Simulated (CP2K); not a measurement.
**C2H8BNSi (SMILES CB1CN1[SiH3]) at GFN1-xTB**

Aim: the vertical electron affinity of C2H8BNSi at GFN1-xTB, from 2 runs. 

The calculation is run with CP2K 2026.2.

3 further runs of the same task are left out: 1 that didn't finish, 2 set aside as unsound or not needed.

## 1. The structure to begin with

C2H8BNSi has 13 atoms, charge 0, and is taken as a singlet. As SMILES, `CB1CN1[SiH3]`. The shape comes from a force field and isn't a relaxed structure.

Bond lengths: C1–B2 1.524 Å, B2–C3 1.527 Å, B2–N4 1.633 Å, C3–N4 1.413 Å, N4–Si5 1.828 Å, C1–H6 1.143 Å, C1–H7 1.147 Å, C1–H8 1.064 Å, C3–H9 1.140 Å, C3–H10 1.146 Å, Si5–H11 1.443 Å, Si5–H12 1.490 Å, Si5–H13 1.410 Å. Some angles: C1–B2–C3 153.3°, C1–B2–N4 153.6°, C3–B2–N4 53.0°, B2–C3–N4 67.3°, B2–N4–C3 59.7°, B2–N4–Si5 103.3°, C3–N4–Si5 111.9°, B2–C1–H6 111.9°, B2–C1–H7 109.5°, B2–C1–H8 112.6°.

## 2. Energy and gradient at GFN1-xTB

The input, gas.inp:

```
&GLOBAL
  PROJECT_NAME gas
  RUN_TYPE ENERGY_FORCE
  PRINT_LEVEL MEDIUM
&END

&FORCE_EVAL
  METHOD Quickstep
  &DFT
    CHARGE 0
    MULTIPLICITY 1
    &QS
      METHOD XTB
      EPS_DEFAULT 1.0E-10
      &XTB
        GFN_TYPE 1
        CHECK_ATOMIC_CHARGES F
      &END
    &END
    &POISSON
      PERIODIC NONE
      POISSON_SOLVER ANALYTIC
    &END
    &SCF
      SCF_GUESS ATOMIC
      EPS_SCF 1.0E-07
      MAX_SCF 150
      &DIAGONALIZATION
        ALGORITHM STANDARD
      &END
      &MIXING
        METHOD BROYDEN_MIXING
        ALPHA 0.4
        NBUFFER 8
      &END
    &END
    &PRINT
      &MOMENTS
        PERIODIC F
        REFERENCE COM
        MAX_MOMENT 1
      &END
      &MO ON
        ENERGIES T
        OCCUPATION_NUMBERS T
        NDIGITS 6
        &EACH
          QS_SCF 0
        &END
        ADD_LAST NUMERIC
      &END
      &HIRSHFELD OFF
      &END
    &END
  &END
  &SUBSYS
    &CELL
      ABC [angstrom] 20.5 20 19.2
      PERIODIC NONE
    &END
    &COORD
      C      8.617450    11.331550     9.575500
      B     10.110150    11.026850     9.610600
      C     11.484250    11.011050    10.277100
      N     11.487750    10.390650     9.007800
      Si    11.206050     8.588850     9.130400
      H      8.282950    11.932850    10.487900
      H      8.388250    12.017850     8.685200
      H      8.022250    10.454350     9.480400
      H     12.045650    12.003050    10.294800
      H     11.598650    10.348250    11.204900
      H     10.458450     8.103850     7.995100
      H     10.478450     8.239150    10.382600
      H     12.477750     7.982150     9.173800
    &END
  &END
  &PRINT
    &FORCES ON
    &END
  &END
&END
```

The run is started by

```bash
$ OMP_NUM_THREADS=1 cp2k.psmp -i gas.inp > gas.out 2>&1
```

Output:

```text
CP2K| version string:                                       CP2K version 2026.2
 CP2K| Input file name                                                   gas.inp

 GLOBAL| Basis set file name                                           BASIS_SET
 GLOBAL| Potential file name                                           POTENTIAL
 GLOBAL| Coordinate file name                                      __STD_INPUT__
 GLOBAL| Method name                                                        CP2K
 GLOBAL| Project name                                                        gas
 GLOBAL| Run type                                                   ENERGY_FORCE
 GLOBAL| FFT library                                                       FFTW3
 GLOBAL| Diagonalization library                                       ScaLAPACK
 GLOBAL| Global print level                                               MEDIUM
 GLOBAL| Total number of message passing processes                             1
 GLOBAL| Number of threads for this process                                    1
 GLOBAL| CPU model name                                 Intel(R) Xeon(R) 6975P-C

 CELL| Volume [angstrom^3]:                                          7872.000000
 CELL| Vector a [angstrom]:      20.500     0.000     0.000   |a| =    20.500000
 CELL| Vector b [angstrom]:       0.000    20.000     0.000   |b| =    20.000000
 CELL| Vector c [angstrom]:       0.000     0.000    19.200   |c| =    19.200000
 CELL| Angle (b,c), alpha [degree]:                                    90.000000
 CELL| Angle (a,c), beta  [degree]:                                    90.000000
 CELL| Angle (a,b), gamma [degree]:                                    90.000000
 CELL| Numerically orthorhombic:                                             YES
 CELL| Periodicity                                                          NONE

 GENERATE|  Preliminary Number of Bonds generated:                             0
 GENERATE|  Achieved consistency in connectivity generation.

 xTB| Parameter file                                             xTB1_parameters
 xTB| Basis expansion STO-NG                                                   6
 xTB| Basis expansion STO-NG for Hydrogen                                      4
 xTB| Repulsive pair potential accuracy                               0.1000E-09
 xTB| Repulsive enhancement factor                                      0.000000
 xTB| Halogen interaction potential                                            T
 xTB| Halogen interaction potential cutoff radius                         20.000
 xTB| Nonbonded interactions                                                   F
 xTB| vdW potential type:                                              DFTD3(BJ)
 xTB| D3 Dispersion: Parameter                                         dftd3.dat
 xTB| Huckel constants ks kp kd                        1.850     2.250     2.000
 xTB| Huckel constants ksp k2sh                                  2.080     2.850
 xTB| Mataga-Nishimoto exponent                                            2.000
 xTB| Repulsion potential exponent                                         1.500
 xTB| Coordination number scaling kcn(s) kcn(p) kc     0.006    -0.003    -0.005
 xTB| Electronegativity scaling                                           -0.007
 xTB| Halogen potential scaling kxr kx2                          1.300     0.440
 xTB| SCC mixer:                                                       AUTO
 xTB| tblite accuracy:                                                 1.000E+00
 xTB| tblite SCC mixer damping:                                            0.400
 xTB| tblite SCC mixer iterations:                                           250
 xTB| tblite SCC mixer memory:                                               250
 xTB| tblite SCC mixer solver:                                         GVD
 xTB| tblite SCC mixer omega0:                                         1.000E-02
 xTB| tblite SCC mixer min weight:                                     1.000E+00
 xTB| tblite SCC mixer max weight:                                     1.000E+05
 xTB| tblite SCC mixer weight factor:                                  1.000E-02

 vdW POTENTIAL|                                                   Pair Potential
 vdW POTENTIAL|          DFT-D3 (Version 3.1)
 vdW POTENTIAL|          Potential Form: S. Grimme et al, JCP 132: 154104 (2010)
 vdW POTENTIAL|          BJ Damping: S. Grimme et al, JCC 32: 1456 (2011)
 vdW POTENTIAL|          Cutoff Radius [Bohr]:                             15.00
 vdW POTENTIAL|          s6 Scaling Factor:                               1.0000
 vdW POTENTIAL|          a1 Damping Factor:                               0.6300
 vdW POTENTIAL|          s8 Scaling Factor:                               2.4000
 vdW POTENTIAL|          a2 Damping Factor:                               5.0000
 vdW POTENTIAL|          Cutoff for CN calculation:                   0.1000E-05

 ATOMIC KIND INFORMATION

  1. Atomic kind: C                                     Number of atoms:       2

     Orbital Basis Set                                             Carbon_STO-6G

       Number of orbital shell sets:                                           2
       Number of orbital shells:                                               2
       Number of primitive Cartesian functions:                               12
       Number of Cartesian basis functions:                                    4
       Number of spherical basis functions:                                    4
       Norm type:                                                              2

[... 130 lines left out ...]
  Step     Update method      Time    Convergence         Total energy    Change
[... 51 lines left out ...]
  *** SCF run converged in    49 steps ***

  Core Hamiltonian energy:                                    -15.15549274680985
  Repulsive potential energy:                                   0.16165545455053
  Electronic energy:                                            0.02103117661959
  DFTB3 3rd order energy:                                       0.00191513591139
  Dispersion energy:                                           -0.00438348259909
  Correction for halogen bonding:                               0.00000000000000

  Total energy:                                               -14.97527446232742

 MULLIKEN POPULATION ANALYSIS

  # Atom   Element   Kind        Atomic population                    Net charge
       1     C          1                 4.151700                     -0.151700
       3     C          1                 3.977577                      0.022423
       2     B          2                 2.719582                      0.280418
[... 9 lines of this table left out ...]
      13     H          5                 1.060128                     -0.060128
 # Total charge                          28.000000                     -0.000000

 TB_DIPOLE| Dipole type                                             non-periodic
 TB_DIPOLE| Ref. Point [Bohr]      20.20668260      19.03437439      17.86078390
 TB_DIPOLE| Moment [a.u.]          -0.79772470       0.36899615       0.34899259
 TB_DIPOLE| Moment [Debye]         -2.02761376       0.93789456       0.88705061
 TB_DIPOLE| Derivative [a.u.]       0.00000000       0.00000000       0.00000000

 MO| EIGENVALUES AND OCCUPATION NUMBERS
 MO|
 MO|  Index      Eigenvalue [a.u.]        Eigenvalue [eV]             Occupation
 MO|      1              -0.724181             -19.705978               2.000000
 MO|      2              -0.642853             -17.492931               2.000000
 MO|      3              -0.613747             -16.700910               2.000000
[... 10 lines of this table left out ...]
 MO|     14              -0.391085             -10.641956               2.000000
 MO| Sum:                                                              28.000000
 MO| E(Fermi):           -0.391085 a.u.        -10.641956 eV

 ENERGY| Total FORCE_EVAL ( QS ) energy [hartree]            -14.975274462312573

 FORCES| Atomic forces [hartree/bohr]
 FORCES|   Atom     x               y               z               |f|
 FORCES|      1 -1.05384248E-02  4.99458179E-02 -7.04301460E-03   5.15290906E-02
 FORCES|      2  6.19381084E-02 -2.14244812E-02 -1.25597347E-02   6.67314364E-02
 FORCES|      3  6.24754492E-04  4.53771293E-02  6.97695651E-02   8.32302012E-02
[... 10 lines of this table left out ...]
 FORCES| Sum    -4.57966998E-16 -3.76434994E-16 -1.40512602E-16
 FORCES| Total atomic force                                       6.09246147E-16

 MEMORY| Estimated peak process memory [MiB]                                 202

 -------------------------------------------------------------------------------
 ----                             MULTIGRID INFO                            ----
 -------------------------------------------------------------------------------
 total grid count     :          4970              cutoff [a.u.]            1.00

 -------------------------------------------------------------------------------
 -                                                                             -
 -                                T I M I N G                                  -
 -                                                                             -
 -------------------------------------------------------------------------------
 SUBROUTINE                       CALLS  ASD         SELF TIME        TOTAL TIME
                                MAXIMUM       AVERAGE  MAXIMUM  AVERAGE  MAXIMUM
 CP2K                                 1  1.0    0.007    0.007    0.155    0.155
 qs_forces                            1  2.0    0.000    0.000    0.078    0.078
 qs_energies                          1  3.0    0.000    0.000    0.076    0.076
 scf_env_do_scf                       1  4.0    0.000    0.000    0.069    0.069
 scf_env_do_scf_inner_loop           49  5.0    0.002    0.002    0.069    0.069
 qs_init_subsys                       1  2.0    0.002    0.002    0.068    0.068
 qs_dispersion_pairpot_init           1  3.0    0.057    0.057    0.057    0.057
 qs_scf_new_mos                      49  6.0    0.000    0.000    0.053    0.053
 cp_dbcsr_plus_fm_fm_t               51  8.0    0.000    0.000    0.026    0.026
 calculate_dm_sparse                 50  7.0    0.000    0.000    0.025    0.025
 dbcsr_multiply_generic              51  9.0    0.001    0.001    0.020    0.020
 eigensolver                         50  7.0    0.002    0.002    0.019    0.019
 cp_fm_syevd                         50  8.0    0.000    0.000    0.013    0.013
 qs_ks_update_qs_env                 49  6.0    0.000    0.000    0.011    0.011
 copy_dbcsr_to_fm                    51  7.0    0.000    0.000    0.011    0.011
 -------------------------------------------------------------------------------

 -------------------------------------------------------------------------------
```

Wall time 1.1 s (1 thread of Intel Xeon 6975P-C (Granite Rapids), shared host); peak memory 0.19 GiB.

(Continued in part 2 of 2.)
